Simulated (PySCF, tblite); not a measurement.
# C₄H₈SeSi: geometry, infrared bands and NMR shifts

What infrared bands and NMR shifts should C₄H₈SeSi (`CC1=CC[Si@@H]1[SeH]`) show?

Programs: tblite 0.8.0 and PySCF 2.14.0, with density-fitted response routines of our own. Each step states its level of theory. These are calculated values for one molecule in the gas phase, unless marked as measured. Atoms count from 0, in the outputs and in this text.

## (1) Starting geometry

14 atoms, charge 0, multiplicity 1; geometry from: force field or distance geometry start.

Bonds of the start (Å): C0–C1 1.50, C1–C2 1.38, C2–C3 1.51, C3–Si4 1.74, Si4–Se5 2.28, Si4–C1 1.85, C0–H6 1.11, C0–H7 1.10, C0–H8 1.11, C2–H9 1.08, C3–H10 1.10, C3–H11 1.12, Si4–H12 1.47, Se5–H13 1.54.

## (2) Relaxing the molecule with GFN2-xTB

Job settings and geometry (Å):

```
{"job": {"kind": "relax", "xc": "GFN2-xTB", "basis": "xTB"}, "charge": 0, "multiplicity": 1}
C      1.652300     0.940800     0.750600
C      0.605500     0.084400     0.101900
C      0.531300    -0.524000    -1.139200
C     -0.817900    -1.154800    -0.905800
Si    -1.014300    -0.560300     0.719200
Se    -2.572200     1.103900     0.856500
H      1.321900     1.222500     1.773100
H      2.611800     0.398100     0.809600
H      1.784200     1.863100     0.151400
H      1.180500    -0.528100    -1.996700
H     -1.590900    -0.769900    -1.594100
H     -0.747600    -2.273100    -0.919000
H     -0.919900    -1.550200     1.801500
H     -2.025600     1.747100    -0.431200
```

Started as:

```bash
$ OMP_NUM_THREADS=1 python probes_run.py task.json out
```

This one command runs all jobs of the session in turn.

Standard output:

```text
step      E/eV     max force
  0    -475.41178    6.610
  1    -475.96061    1.387
  2    -476.05429    0.937
  3    -476.15704    0.668
  4    -476.19520    0.536
  5    -476.25715    0.606
  6    -476.28705    0.438
  7    -476.30485    0.346
  8    -476.31791    0.285
  9    -476.33161    0.347
 10    -476.34533    0.350
 11    -476.35813    0.352
 12    -476.36734    0.258
 13    -476.37531    0.218
 14    -476.38392    0.283
 15    -476.39140    0.319
 16    -476.39671    0.240
 17    -476.40016    0.128
 18    -476.40208    0.108
 19    -476.40340    0.110
 20    -476.40475    0.110
 21    -476.40622    0.105
 22    -476.40781    0.108
 23    -476.40938    0.114
 24    -476.41080    0.126
 25    -476.41207    0.099
 26    -476.41320    0.093
 27    -476.41430    0.076
 28    -476.41556    0.104
 29    -476.41684    0.094
 30    -476.41769    0.079
 31    -476.41806    0.052
 32    -476.41831    0.047
 33    -476.41862    0.062
 34    -476.41903    0.062
 35    -476.41952    0.062
 36    -476.41999    0.062
 37    -476.42039    0.064
 38    -476.42072    0.048
 39    -476.42099    0.042
 40    -476.42120    0.035
 41    -476.42138    0.033
 42    -476.42158    0.038
 43    -476.42179    0.041
 44    -476.42199    0.038
 45    -476.42213    0.024
 46    -476.42223    0.027
 47    -476.42236    0.034
 48    -476.42252    0.038
 49    -476.42268    0.041
 50    -476.42281    0.035
 51    -476.42293    0.037
 52    -476.42305    0.031
 53    -476.42316    0.022
 54    -476.42322    0.013
 55    -476.42324    0.011
 56    -476.42326    0.009
```

Relaxation path: (not every step is listed)

```tsv
step	energy from step 0 (eV)	largest force (eV/Å)
0	0.0000	6.6099
1	-0.5488	1.3866
2	-0.6425	0.9371
3	-0.7453	0.6675
4	-0.7834	0.5360
5	-0.8454	0.6064
6	-0.8753	0.4376
7	-0.8931	0.3465
8	-0.9061	0.2847
12	-0.9556	0.2575
16	-0.9849	0.2399
20	-0.9930	0.1104
24	-0.9990	0.1264
28	-1.0038	0.1036
32	-1.0065	0.0474
36	-1.0082	0.0623
40	-1.0094	0.0350
44	-1.0102	0.0382
48	-1.0107	0.0380
51	-1.0111	0.0365
52	-1.0113	0.0314
53	-1.0114	0.0220
54	-1.0114	0.0129
55	-1.0115	0.0107
56	-1.0115	0.0086
```

Distances of close pairs at the start and the end, largest changes first:

```tsv
bond	before (Å)	after (Å)	change (Å)
C3–Si4	1.741	1.931	+0.189
Se5–H13	1.540	1.433	-0.106
C1–Si4	1.849	1.899	+0.050
C1–C2	1.384	1.338	-0.046
C3–H11	1.121	1.088	-0.032
C0–H6	1.111	1.087	-0.024
C0–H8	1.108	1.090	-0.018
C3–H10	1.104	1.090	-0.015
```

The next job starts from the end point, and lists it.

## (3) Harmonic vibrations with GFN2-xTB

Job settings and geometry (Å):

```
{"job": {"kind": "ir", "xc": "GFN2-xTB", "basis": "xTB"}, "charge": 0, "multiplicity": 1}
C      1.745887     0.944759     0.695361
C      0.642202     0.104390     0.150757
C      0.546653    -0.525084    -1.025860
C     -0.781546    -1.230047    -1.029592
Si    -1.056927    -0.506417     0.739098
Se    -2.725522     1.049465     0.990893
H      1.507531     1.295033     1.696252
H      2.672967     0.373364     0.738122
H      1.917140     1.810772     0.055935
H      1.257035    -0.550871    -1.838243
H     -1.449693    -0.898515    -1.823941
H     -0.690262    -2.311833    -1.105753
H     -1.220025    -1.386377     1.890564
H     -2.366118     1.830888    -0.155761
```

Standard output:

```text
mode    cm-1     km/mol
  1    -118.9      0.38
  2      72.9      0.60
  3      92.1      4.34
  4     118.7     20.33
  5     227.7      0.55
  6     272.7      3.54
  7     320.7     11.23
  8     387.7     40.25
  9     502.2     60.47
 10     543.7     85.86
 11     553.8     21.92
 12     612.0     28.55
 13     669.7    143.64
 14     737.8     33.09
 15     748.7    206.13
 16     817.5      3.06
 17     987.1      4.71
 18    1011.8      3.38
 19    1026.1      5.51
 20    1054.9      4.32
 21    1159.0     11.54
 22    1193.0     15.62
 23    1218.3      0.58
 24    1396.2      4.45
 25    1462.7      2.35
 26    1478.6      3.66
 27    1481.0      3.09
 28    1650.1      3.20
 29    2098.8    321.75
 30    2281.5    330.54
 31    2975.4     33.52
 32    2996.4     20.07
 33    2998.1     40.26
 34    3006.2     24.28
 35    3042.9     16.04
 36    3067.5     78.59
```

Which atoms move in the most intense modes:

```tsv
cm⁻¹	km/mol	atoms
502	60.5	H12 81 %
544	85.9	H13 62 %, H12 22 %
670	143.6	H12 30 %, H13 19 %, Si4 18 %, C3 13 %
749	206.1	H11 28 %, C3 26 %, Si4 14 %
2099	321.8	H13 98 %
2282	330.5	H12 96 %
2998	40.3	H11 74 %, H10 17 %
3068	78.6	H9 92 %
```

## (4) Nuclear shieldings: PBE0/pcSseg-1

The job, as its differences from that of step 3:

```diff
@@ -1,2 +1,2 @@
-{"job": {"kind": "ir", "xc": "GFN2-xTB", "basis": "xTB"}, "charge": 0, "multiplicity": 1}
+{"job": {"kind": "nmr", "xc": "PBE0", "basis": "pcSseg-1"}, "charge": 0, "multiplicity": 1}
 C      1.745887     0.944759     0.695361
```

Level: GIAO PBE0/pcSseg-1 NMR shielding, non-relativistic, gas phase.

Standard output:

```text
coarse grid: 54240 points
cycle   1  E = -2847.3384947053  dE = -3.392e-01  |g| = 7.601e-01  |ddm| = 3.550e+00
cycle   2  E = -2847.3267196118  dE =  1.178e-02  |g| = 5.821e-01  |ddm| = 8.813e-01
cycle   3  E = -2847.3877481513  dE = -6.103e-02  |g| = 1.620e-01  |ddm| = 6.772e-01
cycle   4  E = -2847.3948722296  dE = -7.124e-03  |g| = 3.366e-02  |ddm| = 2.162e-01
cycle   5  E = -2847.3951443321  dE = -2.721e-04  |g| = 1.280e-02  |ddm| = 4.563e-02
cycle   6  E = -2847.3951814295  dE = -3.710e-05  |g| = 3.553e-03  |ddm| = 1.398e-02
cycle   7  E = -2847.3951845560  dE = -3.126e-06  |g| = 1.166e-03  |ddm| = 4.402e-03
final grid: 112808 points
cycle   8  E = -2847.3951742103  dE =  4.055e-07  |g| = 1.787e-03  |ddm| = 2.951e-03
cycle   9  E = -2847.3951725560  dE =  1.654e-06  |g| = 3.093e-03  |ddm| = 4.183e-03
cycle  10  E = -2847.3951749788  dE = -2.423e-06  |g| = 2.690e-04  |ddm| = 2.776e-03
cycle  11  E = -2847.3951749955  dE = -1.672e-08  |g| = 1.386e-05  |ddm| = 2.428e-04
cycle  12  E = -2847.3951749955  dE = -6.457e-11  |g| = 5.958e-06  |ddm| = 2.965e-05
converged SCF energy = -2847.3951749955

GIAO shielding tensors (ppm)
atom      isotropic    diamagn.    paramagn.     s11        s22        s33       span
  0 C      170.255     246.109     -75.854    157.693    160.953    192.119     34.426
  1 C       27.140     261.086    -233.946    -68.342     21.137    128.625    196.967
  2 C       31.984     257.314    -225.330    -86.585     40.845    141.692    228.278
  3 C      156.338     255.147     -98.809    145.029    150.761    173.225     28.196
  4 Si     350.586     879.252    -528.666    270.743    366.258    414.757    144.014
  5 Se    2161.352    3001.274    -839.922   1955.318   2008.343   2520.395    565.077
  6 H       30.069      29.245       0.824     25.566     30.090     34.550      8.984
  7 H       29.675      28.425       1.249     25.292     27.933     35.799     10.507
  8 H       29.689      29.089       0.600     25.869     27.903     35.294      9.425
  9 H       24.737      33.521      -8.784     23.323     24.183     26.705      3.383
 10 H       29.751      31.286      -1.535     26.179     28.679     34.394      8.215
 11 H       29.504      30.574      -1.070     26.447     26.955     35.109      8.662
 12 H       25.977      28.178      -2.202     22.578     24.009     31.343      8.765
 13 H       31.327      31.645      -0.317     21.611     26.242     46.128     24.517
```

Wall time 48 s (1 thread of Arm Neoverse N1, shared host); peak memory 0.74 GiB.

Shifts follow as δ = σ(reference) − σ, with reference shieldings (ppm) from runs at the same level and on the same kind of geometry: 1H TMS 31.72, 13C TMS 186.9, 29Si TMS 349.2, 77Se Me2Se 1758. The references are single molecules in the gas phase. Atoms listed in one row are averaged.

```tsv
atoms	environment	σ (ppm)	δ (ppm)
C1	fully substituted alkene carbon	27.1	159.8
C2	alkene CH	32.0	154.9
C3	allylic sp3 CH2 bonded to Si	156.3	30.6
C0	allylic methyl carbon	170.3	16.7
H9	hydrogen on an alkene CH	24.74	6.98
H12	hydrogen on a silicon bonded to 2 C, Se, in a 4-membered ring	25.98	5.74
H11	hydrogen on an allylic sp3 CH2 bonded to Si	29.50	2.21
H10	hydrogen on an allylic sp3 CH2 bonded to Si	29.75	1.97
H6, H7, H8	hydrogen on an allylic methyl carbon	29.81	1.91
H13	hydrogen on a selenium bonded to Si	31.33	0.39
Si4	silicon bonded to 2 C, Se, H, in a 4-membered ring	350.6	-1.4
Se5	selenium bonded to Si, H	2161	-403
```

Charges from the same density, by scheme (e):

```tsv
atoms	Mulliken	IAO	Hirshfeld	ESP fit
C0	-0.15	-0.43	-0.12	-0.51
C1	-0.51	-0.26	-0.09	-0.06
C2	-0.11	-0.13	-0.04	0.04
C3	-0.47	-0.54	-0.17	-0.54
Si4	0.85	0.74	0.31	0.30
Se5	-0.43	-0.23	-0.10	-0.29
```

Mayer bond orders: C0–C1 1.04, C1–C2 1.78, C2–C3 1.01, C3–Si4 0.89, Si4–Se5 0.97, Si4–C1 0.90.

Ring of atoms C1, C2, C3, Si4: NICS(0) -0.5, NICS(1) -2.6, NICS(1)zz 2.5 ppm (means of both faces).

Orbitals, density, ELF and potential are computed afterwards from the orbital file.

Frontier orbitals at PBE0/pcSseg-1, with the share of their density that lies nearest to each atom:

```tsv
orbital	energy (eV)	lies on
HOMO	-6.82	Se5 67 %; H13 8 %; C1 7 %
LUMO	-0.31	C1, C2 about 26 % each; Si4 11 %; H9 9 %
```

ELF in a plane through or near 4 of the atoms.

Ten even steps from '0' (0.00) to '9' (1.00):
```
0000000000000000000000000000
0000000000000000121100000000
0000000000000013454421000000
0000000000000146777654310000
0000000000000146776666530000
0000003775000024565566530000
0000059999400025666555530000
0000059999401331146533310000
0000014897225836741310000000
0000378854557962514520000000
0001899985556752478720000000
0001899971267612576510000000
0000278600157632589851000000
0000000000135521699982000000
0000000000011100499982000000
0000000000000000178840000000
0000000000000000000000000000
0000000000000000000000000000
0000000000000000000000000000
0000000000000000000000000000
```
The map spans 10.6 Å across and 10.1 Å up, centred on the molecule. Atoms in the plane (x, y in Å): Si4 (1.0, 0.6), H6 (-2.2, 1.3), H7 (-2.7, -0.4), H11 (1.7, -1.9).

log10 of the density (e/Å³) in the same plane.

Ten even steps from '0' (-4.0) to '9' (1.9):
```
0000000000000000111110000000
0000000000000012233322110000
0000000000000123344333221110
0000000000011234455444321110
0000011222112344555554432100
0000123333322345555554432100
0001234555433445565554432100
0001345666544555665544332000
0012345666555668985543321000
0012455666666667865543210000
0013456666666666666543210000
0012455655556655666543210000
0001234443455555666653310000
0000122223344555567653210000
0000000112333444455543210000
0000000001222333344432100000
0000000000111111222211000000
0000000000000000000000000000
0000000000000000000000000000
0000000000000000000000000000
```
The map spans 10.6 Å across and 10.1 Å up, centred on the molecule. Atoms in the plane (x, y in Å): Si4 (1.0, 0.6), H6 (-2.2, 1.3), H7 (-2.7, -0.4), H11 (1.7, -1.9).

On the surface of density 0.002 e/bohr³ the electrostatic potential runs from -0.85 V near Se5 to 0.94 V near H13.

## (5) What came out

```
                                                              quantity                                   value
                             strongest single infrared mode (GFN2-xTB)                   2282 cm⁻¹, 331 km/mol
                                          zero-point energy (GFN2-xTB)                           63.3 kcal/mol
                                13C shifts against TMS (PBE0/pcSseg-1)            159.8, 154.9, 30.6, 16.7 ppm
1H shifts against TMS (PBE0/pcSseg-1, means over atoms taken as alike)  6.98, 5.74, 2.21, 1.97, 1.91, 0.39 ppm
                               29Si shifts against TMS (PBE0/pcSseg-1)                                -1.4 ppm
                             77Se shifts against Me2Se (PBE0/pcSseg-1)                                -403 ppm
                                 surface potential, least and greatest                      -0.85 V and 0.94 V
```

What this shows: Relaxing lowered the energy by 1.011 eV in 56 steps; the close pair that moved most is C3–Si4, from 1.741 to 1.931 Å. The lowest mode is imaginary (119i cm⁻¹), so the xTB geometry is not a minimum. The strongest single mode, at 2282 cm⁻¹, moves mainly H12. GFN2-xTB is a fitted tight-binding method: band positions and strengths are rough. Its intensities can rank the bands wrongly. The most deshielded hydrogen is H9 (hydrogen on an alkene CH), at 6.98 ppm: attached to an sp2 carbon and in the plane of the double bond. At PBE0/pcSseg-1: The widest tensor belongs to Se5: span 565 ppm, with a paramagnetic part of -840 ppm. At PBE0/pcSseg-1, counted by nearest atom on the grid, the HOMO lies on Se5 67 %; H13 8 %, the LUMO on C1, C2 about 26 % each; Si4 11 %. Spin-orbit coupling is left out, which matters for shieldings and couplings at and beside the heavy atoms.
